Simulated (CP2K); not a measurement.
**CH5BNO− (SMILES [BH3-]NC=O): GFN1-xTB**

What is the vertical electron affinity of CH5BNO− at GFN1-xTB? 

Program for the calculation: CP2K 2026.2.

4 further runs of the same task are left out: 1 that didn't finish, 3 set aside as unsound or not needed.

### 1 The structure to begin with

CH5BNO−: 9 atoms, total charge -1, spin state singlet. SMILES: `[BH3-]NC=O`. The shape is that of a GFN2-xTB optimisation. This is one conformer, not always the lowest.

Bond lengths: B1–N2 1.576 Å, N2–C3 1.312 Å, C3–O4 1.222 Å, B1–H5 1.221 Å, B1–H6 1.208 Å, B1–H7 1.209 Å, N2–H8 1.008 Å, C3–H9 1.142 Å. Some angles: B1–N2–C3 130.7°, N2–C3–O4 130.0°, B1–N2–H8 114.5°, C3–N2–H8 114.9°, N2–B1–H5 105.3°, N2–B1–H6 109.6°, N2–B1–H7 109.5°, N2–C3–H9 112.3°, O4–C3–H9 117.7°, H5–B1–H6 110.5°.

### 2 Energy and forces at GFN1-xTB

Input file run.inp:

```
&GLOBAL
 PROJECT run
 RUN_TYPE ENERGY_FORCE
 PRINT_LEVEL MEDIUM
&END GLOBAL
&FORCE_EVAL
 METHOD Quickstep
 &DFT
  CHARGE -1
  &QS
   METHOD XTB
   EPS_DEFAULT 1.0E-10
   &XTB
    GFN_TYPE 1
    CHECK_ATOMIC_CHARGES F
   &END XTB
  &END QS
  &POISSON
   PERIODIC NONE
   POISSON_SOLVER ANALYTIC
  &END POISSON
  &SCF
   SCF_GUESS ATOMIC
   EPS_SCF 1.0E-07
   MAX_SCF 150
   &DIAGONALIZATION
    ALGORITHM STANDARD
   &END DIAGONALIZATION
   &MIXING
    METHOD DIRECT_P_MIXING
    ALPHA 0.4
   &END MIXING
  &END SCF
  &PRINT
   &MOMENTS
    PERIODIC F
    REFERENCE COM
    MAX_MOMENT 1
   &END MOMENTS
   &MO ON
    ENERGIES T
    OCCUPATION_NUMBERS T
    NDIGITS 6
    &EACH
     QS_SCF 0
    &END EACH
    ADD_LAST NUMERIC
   &END MO
   &HIRSHFELD OFF
   &END HIRSHFELD
  &END PRINT
 &END DFT
 &SUBSYS
  &CELL
   ABC 14.4 15.3 15.5
   PERIODIC NONE
  &END CELL
  &COORD
   B      6.754795     8.380740     6.866910
   N      7.013965     7.159320     7.827850
   C      7.735925     7.068330     8.919170
   O      8.405475     7.915480     9.490520
   H      5.994525     7.960310     6.009480
   H      6.237485     9.280020     7.485560
   H      7.798995     8.731190     6.368970
   H      6.549545     6.306910     7.554570
   H      7.706705     6.019980     9.372230
  &END COORD
 &END SUBSYS
 &PRINT
  &FORCES ON
  &END FORCES
 &END PRINT
&END FORCE_EVAL
```

Run with:

```bash
$ OMP_NUM_THREADS=1 cp2k.psmp -i run.inp > run.out 2>&1
```

The program printed:

```text
CP2K| version string:                                       CP2K version 2026.2
[...]
 GLOBAL| Method name                                                        CP2K
[...]
 GLOBAL| Run type                                                   ENERGY_FORCE
[...]
                             - Atoms:                                          9
[...]
                             - Spherical basis functions:                     26
[...]
 Number of electrons:                                                         24
[...]
     1 P_Mix/Diag. 0.40E+00    0.0     1.05774462       -14.0969726910 -1.41E+01
[...]
    16 DIIS/Diag.  0.27E-07    0.0     0.00000003       -14.3166292627 -1.60E-14
  *** SCF run converged in    16 steps ***
[...]
 TB_DIPOLE| Moment [Debye]         -0.17927979      -3.97754133       1.63556835
 TB_DIPOLE| Derivative [a.u.]       0.00000000       0.00000000       0.00000000
[...]
 ENERGY| Total FORCE_EVAL ( QS ) energy [hartree]            -14.316629262737584
 FORCES| Atomic forces [hartree/bohr]
 FORCES|   Atom     x               y               z               |f|
 FORCES|      1 -2.06658878E-03  3.23948980E-03 -4.57774933E-03   5.97669409E-03
 FORCES|      2 -3.85009963E-03 -3.68750033E-03 -3.83295656E-03   6.56600958E-03
 FORCES|      3 -1.66679821E-03 -1.88305696E-02  6.37587399E-03   1.99504471E-02
 FORCES|      4  8.84909426E-03  1.53255218E-02  5.66769563E-03   1.85822728E-02
 FORCES|      5 -1.45421626E-03 -3.81924120E-04 -1.83989833E-03   2.37609697E-03
 FORCES|      6 -1.43139747E-03  2.85198534E-03  2.01302315E-03   3.77292742E-03
 FORCES|      7  3.20731150E-03  1.15031016E-03 -1.38328512E-03   3.67743637E-03
 FORCES|      8  2.98280814E-04 -7.38474230E-04  7.63064099E-04   1.10298797E-03
 FORCES|      9 -1.88558622E-03  1.07116118E-03 -3.18576753E-03   3.85382101E-03
 FORCES| Sum     1.25767452E-17 -4.21754645E-16  2.59341160E-16
 FORCES| Total atomic force                                       4.95270625E-16
[...]
```

It took 0.52 s on 1 thread of Arm Neoverse N1, shared host; peak memory 0.15 GiB.

### 3 Doublet [CH5BNO]2−

Input file mol.inp:

```
&GLOBAL
   PROJECT_NAME mol
   RUN_TYPE ENERGY_FORCE
   PRINT_LEVEL MEDIUM
&END GLOBAL
&FORCE_EVAL
   METHOD QUICKSTEP
   &DFT
      CHARGE -2
      MULTIPLICITY 2
      SPIN_POLARIZED T
      &QS
         METHOD XTB
         EPS_DEFAULT 1.0E-10
         &XTB
            GFN_TYPE 1
            CHECK_ATOMIC_CHARGES F
         &END XTB
      &END QS
      &POISSON
         PERIODIC NONE
         POISSON_SOLVER ANALYTIC
      &END POISSON
      &SCF
         SCF_GUESS ATOMIC
         EPS_SCF 1.0E-07
         MAX_SCF 40
         &OT
            MINIMIZER DIIS
            PRECONDITIONER FULL_SINGLE_INVERSE
         &END OT
         &OUTER_SCF
            EPS_SCF 1.0E-07
            MAX_SCF 8
         &END OUTER_SCF
      &END SCF
      &PRINT
         &MOMENTS
            PERIODIC F
            REFERENCE COM
            MAX_MOMENT 1
         &END MOMENTS
         &MO_CUBES
            NLUMO 1
            NHOMO -1
            WRITE_CUBE F
         &END MO_CUBES
         &HIRSHFELD OFF
         &END HIRSHFELD
      &END PRINT
   &END DFT
   &SUBSYS
      &CELL
         ABC 14.4 15.3 15.5
         PERIODIC NONE
      &END CELL
      &COORD
         B      6.754795     8.380740     6.866910
         N      7.013965     7.159320     7.827850
         C      7.735925     7.068330     8.919170
         O      8.405475     7.915480     9.490520
         H      5.994525     7.960310     6.009480
         H      6.237485     9.280020     7.485560
         H      7.798995     8.731190     6.368970
         H      6.549545     6.306910     7.554570
         H      7.706705     6.019980     9.372230
      &END COORD
   &END SUBSYS
   &PRINT
      &FORCES ON
      &END FORCES
   &END PRINT
&END FORCE_EVAL
```

Run with:

```bash
$ OMP_NUM_THREADS=1 cp2k.psmp mol.inp > mol.out
```

The program printed:

```text
CP2K| version string:                                       CP2K version 2026.2
[...]
 GLOBAL| Method name                                                        CP2K
[...]
 GLOBAL| Run type                                                   ENERGY_FORCE
[...]
                             - Atoms:                                          9
[...]
                             - Spherical basis functions:                     26
[...]
 Number of electrons:                                                         13
[...]
     1 OT DIIS     0.80E-01    0.0     0.04012032       -14.0446022675 -1.40E+01
[...]
    39 OT DIIS     0.80E-01    0.0     0.00000009       -14.1771315637 -1.32E-11
  *** SCF run converged in    39 steps ***
[...]
 TB_DIPOLE| Moment [Debye]         -0.24454922      -2.68693352       0.93761736
 TB_DIPOLE| Derivative [a.u.]       0.00000000       0.00000000       0.00000000
[...]
 ENERGY| Total FORCE_EVAL ( QS ) energy [hartree]            -14.177131563671873
 FORCES| Atomic forces [hartree/bohr]
 FORCES|   Atom     x               y               z               |f|
 FORCES|      1  2.71681841E-03 -1.98213419E-02  1.35044239E-02   2.41378574E-02
 FORCES|      2 -8.00678239E-02  1.12057204E-02 -1.20918051E-01   1.45456522E-01
 FORCES|      3 -1.46979731E-02 -1.28057852E-01  3.91187366E-02   1.34703821E-01
 FORCES|      4  1.04630379E-01  1.34099829E-01  8.85481334E-02   1.91757796E-01
 FORCES|      5 -8.52552385E-03  8.58653974E-04 -1.23991160E-02   1.50718254E-02
 FORCES|      6 -7.18742197E-03  1.50321859E-02  1.52360363E-03   1.67316172E-02
 FORCES|      7  9.54858158E-03  9.36859956E-03 -1.06153634E-02   1.70772366E-02
 FORCES|      8 -1.90033046E-03 -4.40685409E-03 -8.22987200E-04   4.86918132E-03
 FORCES|      9 -4.51670603E-03 -1.82789417E-02  2.06062022E-03   1.89411324E-02
 FORCES| Sum     8.67361738E-18 -3.92047506E-16  2.05998413E-16
 FORCES| Total atomic force                                       4.42958039E-16
[...]
```

Run time: 1.4 s. Hardware: 1 thread of Arm Neoverse N1, shared host; peak memory 0.15 GiB.

### 4 Summary of results

At GFN1-xTB:

| quantity | value |
| --- | --- |
| singlet CH5BNO−: total energy | -14.31663 Eh |
| singlet CH5BNO−: HOMO energy | -5.18 eV |
| singlet CH5BNO−: dispersion energy | -5.63 kJ/mol |
| singlet CH5BNO−: largest force on an atom | 1.026 eV/Å |
| doublet [CH5BNO]2−: total energy | -14.17713 Eh |
| doublet [CH5BNO]2−: HOMO energy (highest over α and β) | 8.17 eV |
| doublet [CH5BNO]2−: dispersion energy | -5.63 kJ/mol |
| doublet [CH5BNO]2−: largest force on an atom | 9.861 eV/Å |
| vertical electron affinity (to the doublet dianion) | -3.796 eV |

The dianion lies 3.80 eV (366 kJ/mol) above the anion: the electron isn't bound at this level. The largest force (singlet CH5BNO−) is 1.03 eV/Å: the shape isn't a stationary point for this species at this level. The HOMO (doublet [CH5BNO]2−) lies at positive energy, 8.17 eV: the electron is unbound at this level or held by a compact basis; values depend on the basis.
